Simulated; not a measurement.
# SiH (SMILES [SiH]) at UPBE/6-311G(d,p)

Aim: the electronic atomisation energy of SiH at UPBE/6-311G**, from 3 runs. 

The calculation is run with an electronic-structure code.

55 further runs of the same task are left out: 1 that didn't finish, 54 set aside as unsound or not needed.

## (1) Starting point

The species is SiH (2 atoms), meant as a doublet with charge 0. As SMILES, `[SiH]`. The coordinates come from a PBE0-D4/def2-TZVP relaxation.

Bond lengths: Si1–H2 1.532 Å.

## (2) The energy at UPBE/6-311G(d,p)

run.yaml

```yaml
crystal:
  periodic: [false, false, false]
  atoms:
    - {symbol: Si, position_ang: [0.000000, 0.000000, -0.007580]}
    - {symbol: H, position_ang: [-0.000000, -0.000000, 1.524140]}
basis:
  gaussian: {orbitals: 6-311G_st__st_-spherical.json}
magnetization: {spin_polarized: true, initial_magnetization: 1}
hamiltonian: {xc: {name: PBE}}
accuracy: high
```

The basis set 6-311G** is read from a file made from the Basis Set Exchange's data (not shown).

Launch:

```
$ dft run run.yaml --threads 1 --pin off --max-ram 3480MiB --events-out events.jsonl --progress --plain --runs-dir runs
```

The log of the run:

```text
Warning: RAYON_NUM_THREADS=1 ignored (pool sized by the plan → 1); use --threads N
Functional definition: PBE
  name "PBE"
  parameter kappa = 0.804
  parameter beta = 0.06672455060314922
  exchange = pbe_x(kappa = kappa, mu = beta*pi^2/3)
  correlation = pbe_c(beta = beta)
456 factors; integrals over basis functions are off by at most 4.2e-9 eV
mean field evaluation 1: about -7886.3786 eV, gradient 7.4e0 eV
mean field evaluation 2: about -7886.6141 eV, gradient 5.0e0 eV
mean field evaluation 4: about -7886.8595 eV, gradient 3.0e-1 eV
mean field evaluation 8: about -7886.8576 eV, gradient 3.8e-3 eV
mean field evaluation 16: about -7886.8576 eV, gradient 3.6e-7 eV
mean field evaluation 32: about -7885.7495 eV, gradient 4.6e0 eV
mean field -7886.85758813 eV, -289.8366704598 hartree, gradient 2.5e-8 eV, S^2 0.752831; 2 other end points of the search recorded, 0 dependent functions left out
reference -7886.85759066 eV, -289.8366705525 hartree; 8, 7 occupied and 24, 25 virtual orbitals, 456 factors
Total energy: -7886.85759066 eV, -289.8366705525 hartree
```

Run time: 1.3 s. Hardware: 1 thread of Arm Neoverse V2, shared host; peak memory 0.094 GiB.

## (3) The H atom, same level

job.yaml

```yaml
crystal:
  periodic: [false, false, false]
  atoms:
    - {symbol: H, position_ang: [0.000000, 0.000000, 0.000000]}
basis:
  gaussian: {orbitals: 6-311G_st__st_.json}
magnetization: {spin_polarized: true, initial_magnetization: 1}
hamiltonian: {xc: pbe}
accuracy: high
```

The basis set 6-311G** is read from a file made from the Basis Set Exchange's data (not shown).

Launch:

```
$ dft run job.yaml --threads 1 --pin off --max-ram 3480MiB --events-out events.jsonl --progress --plain --runs-dir runs
```

The log of the run:

```text
Warning: RAYON_NUM_THREADS=1 ignored (pool sized by the plan → 1); use --threads N
Functional definition: PBE
  name "PBE"
  parameter kappa = 0.804
  parameter beta = 0.06672455060314922
  exchange = pbe_x(kappa = kappa, mu = beta*pi^2/3)
  correlation = pbe_c(beta = beta)
21 factors; integrals over basis functions are off by at most 2.5e-9 eV
mean field evaluation 1: about -13.5915 eV, gradient 5.6e-1 eV
mean field evaluation 2: about -13.5958 eV, gradient 8.7e-2 eV
mean field evaluation 4: about -13.5953 eV, gradient 2.5e-3 eV
mean field evaluation 8: about -13.5953 eV, gradient 8.9e-7 eV
mean field -13.59531715 eV, -0.4996186900 hartree, gradient 3.8e-9 eV, S^2 0.750000; 0 other end points of the search recorded, 0 dependent functions left out
reference -13.59531956 eV, -0.4996187786 hartree; 1, 0 occupied and 5, 6 virtual orbitals, 21 factors
Total energy: -13.59531956 eV, -0.4996187786 hartree
```

It took 0.1 s on 1 thread of Arm Neoverse V2, shared host.

## (4) The Si atom, same level

molecule.yaml

```yaml
crystal:
  periodic: [false, false, false]
  atoms:
    - {symbol: Si, position_ang: [0.000000, 0.000000, 0.000000]}
basis:
  gaussian:
    orbitals: 6-311G_st__st_-spherical.json
magnetization:
  spin_polarized: true
  initial_magnetization: 2
hamiltonian:
  xc: pbe
accuracy: high
```

The basis set 6-311G** is read from a file made from the Basis Set Exchange's data (not shown).

Run the same way, it converges to -289.22444 Eh (log not shown).

## (5) Outcome

At UPBE/6-311G**:

| quantity | value |
| --- | --- |
| molecule: total energy | -289.83667 Eh |
| molecule: ⟨S²⟩ | 0.753 |
| H atom: total energy | -0.49962 Eh |
| H atom: ⟨S²⟩ | 0.750 |
| Si atom: total energy | -289.22444 Eh |
| Si atom: ⟨S²⟩ | 2.002 |
| electronic atomisation energy | 3.064 eV |

In words: Taking the molecule apart into free atoms costs 3.06 eV (71 kcal/mol), before zero-point energy and without spin-orbit coupling.
